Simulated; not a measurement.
# Al3SiNi: from a guess to a relaxed structure, part 2 of 2

Aim: relax a trial structure of Al3SiNi and see where it ends.

DFT PBE, scalar-relativistic, plane waves, PAW. Earlier steps stand in the parts before.

## Step 4: Final relaxation

The end of the coarse run is made exact in the group found at a tolerance of 0.06 Å and reduced to its primitive cell. The moments had died out, so spin is switched off.

The input, input.yaml:

```yaml
crystal:
  lattice:
    - [4.4626067506, 0.0, 0.0]
    - [0.0, 4.4626067506, 0.0]
    - [0.0, 0.0, 4.4626067506]
  atoms:
    - { symbol: Al, position: [0.5, 0.0, 0.0] }
    - { symbol: Al, position: [0.0, 0.5, 0.0] }
    - { symbol: Al, position: [0.0, 0.0, 0.5] }
    - { symbol: Si, position: [0.5, 0.5, 0.5] }
    - { symbol: Ni, position: [0.0, 0.0, 0.0] }
basis:
  ecutwfc: 420
kpoints:
  mp_grid: { grid: [8, 8, 8] }
hamiltonian:
  xc: pbe
scf:
  occupations: { method: gaussian, width: 0.1 }
output:
  forces: true
  stress: true
  eigenvalues: true
relax:
  adjacent_minimum: "off"
  f_tol: 0.01
  max_steps: 80
  cell: { stress_tol: 0.05 }
```

On the command line:

```console
$ dft run input.yaml --threads 1 --pin off --max-ram 2560MiB --backend cpu --events-out ev --progress --plain --runs-dir out
```

What it wrote (excerpt; [...] marks lines left out):

```text
Warning: RAYON_NUM_THREADS=1 ignored (pool sized by the plan → 1); use --threads N
[...]
Pseudopotentials: kind: paw
Pseudopotential: Al, paw, valence charge 3, recommended cutoff 420 eV (normal), Al.paw
Pseudopotential: Si, paw, valence charge 4, recommended cutoff 420 eV (normal), Si.paw
Pseudopotential: Ni, paw, valence charge 18, recommended cutoff 420 eV (normal), Ni.paw
Functional definition: PBE
[...]
Crystal: 5 atoms, lattice volume = 88.872 Å³
Basis set: ecut = 420 eV, 1743 PW (Γ), exchange–correlation on 60×60×60 points (8 copies of the dense FFT grid, shifted against one another)
Bands: 21, of which v1, the nominal top of the filled ones, is band 16 counted from 1 (15 counted from 0)
Symmetry: 48 space group operations
Space group: Pm-3m (ITA 221), of the structure as read, at distance tolerance 4.5e-5 Å
k-points: 35 of 512
[...]
  k-point 0: bands = ["-96.0360", "-56.4514", "-56.4514", "-56.4514", "-2.5543", "3.0277", "3.4997", "3.4997", "4.6435", "4.6435", "4.6435", "4.9765", "4.9765", "4.9765", "7.6463", "7.6463", "9.9406", "9.9406", "9.9406", "12.0896", "12.0896"]
[...]
--- Relaxed structure (3 steps of the walk, 3 accepted, 1 SCFs on fresh bases) ---
  F+E_penalty+E_count = -8087.14348459 eV   max|allowed force component| = 6.031e-31 eV/Å   (the final SCF, on the basis selected at the relaxed cell)
  cell:  # Å, volume = 89.2866 Å³
    - [4.469533023620945, -5.296307347064899e-34, -4.81482486096809e-35]
    - [-5.296307347064899e-34, 4.469533023620945, 0.0]
    - [-3.209883240645393e-35, -8.024708101613482e-36, 4.469533023620945]
  atoms:
    - { symbol: Al, position: [0.5, 1.966793171962246e-38, -2.528734078219657e-38] }
    - { symbol: Al, position: [3.5964218001301808e-37, 0.5, -2.52873407821448e-38] }
    - { symbol: Al, position: [3.596421800132987e-37, -1.5453374922283276e-38, 0.5] }
    - { symbol: Si, position: [0.5, 0.5, 0.5] }
    - { symbol: Ni, position: [3.5964218001216238e-37, -1.4048522659675914e-39, -1.1238818125471515e-38] }
```

Run time: 13 s. Hardware: 1 thread of Intel Xeon 6975P-C (Granite Rapids), shared host; peak memory 0.41 GiB.

The steps of the relaxation:

```csv
step,energy from step 1 (eV/cell),largest force component (eV/Å),pressure (GPa),volume (Å³)
1,0.0000,0.0000,0.38,88.87
2,-0.0004,0.0000,0.14,89.14
3,-0.0004,0.0000,0.00,89.29
4,-0.0005,0.0000,0.00,89.29
```

Step 1 is the start. Step 4 repeats the geometry before it on a plane-wave basis chosen anew for that cell, so its energy need not be comparable with the rows above.

|  | before | after | change |
| --- | --- | --- | --- |
| a (Å) | 4.463 | 4.470 | +0.2 % |
| b (Å) | 4.463 | 4.470 | +0.2 % |
| c (Å) | 4.463 | 4.470 | +0.2 % |
| volume (Å³/atom) | 17.77 | 17.86 | +0.5 % |
| shortest distance (Å) | 2.231 | 2.235 | +0.2 % |
| space group (0.01 Å) | Pm-3m | Pm-3m | same |

Forces and stress were held to the start's 48 operations: a distortion of lower symmetry was not tested.

## Step 5: Results

What follows sums up all 2 parts. Changes of volume or cell count from the first structure of part 1.

| quantity | value |
| --- | --- |
| symmetry at the end (tolerance 0.05 Å) | space group Pm-3m (No. 221) |
| conventional cell | a = 4.470 Å, b = 4.470 Å, c = 4.470 Å, α = 90.00°, β = 90.00°, γ = 90.00° |
| volume | 17.86 Å³/atom |
| energy over the elements | +0.18 eV/atom |
| gap on the mesh | none (metal) |

What this shows: The space group Pm-3m (No. 221) is kept, and the volume per atom grows by 24.1 % from the first guess. The formation energy is positive, so the separate elements lie lower. No finished test with a distortion of lower symmetry is shown, so the end may be a saddle point. A spin-polarised run here lost its starting moments, which speaks against magnetism, though one start doesn't rule it out. Other magnetic orders were not searched.
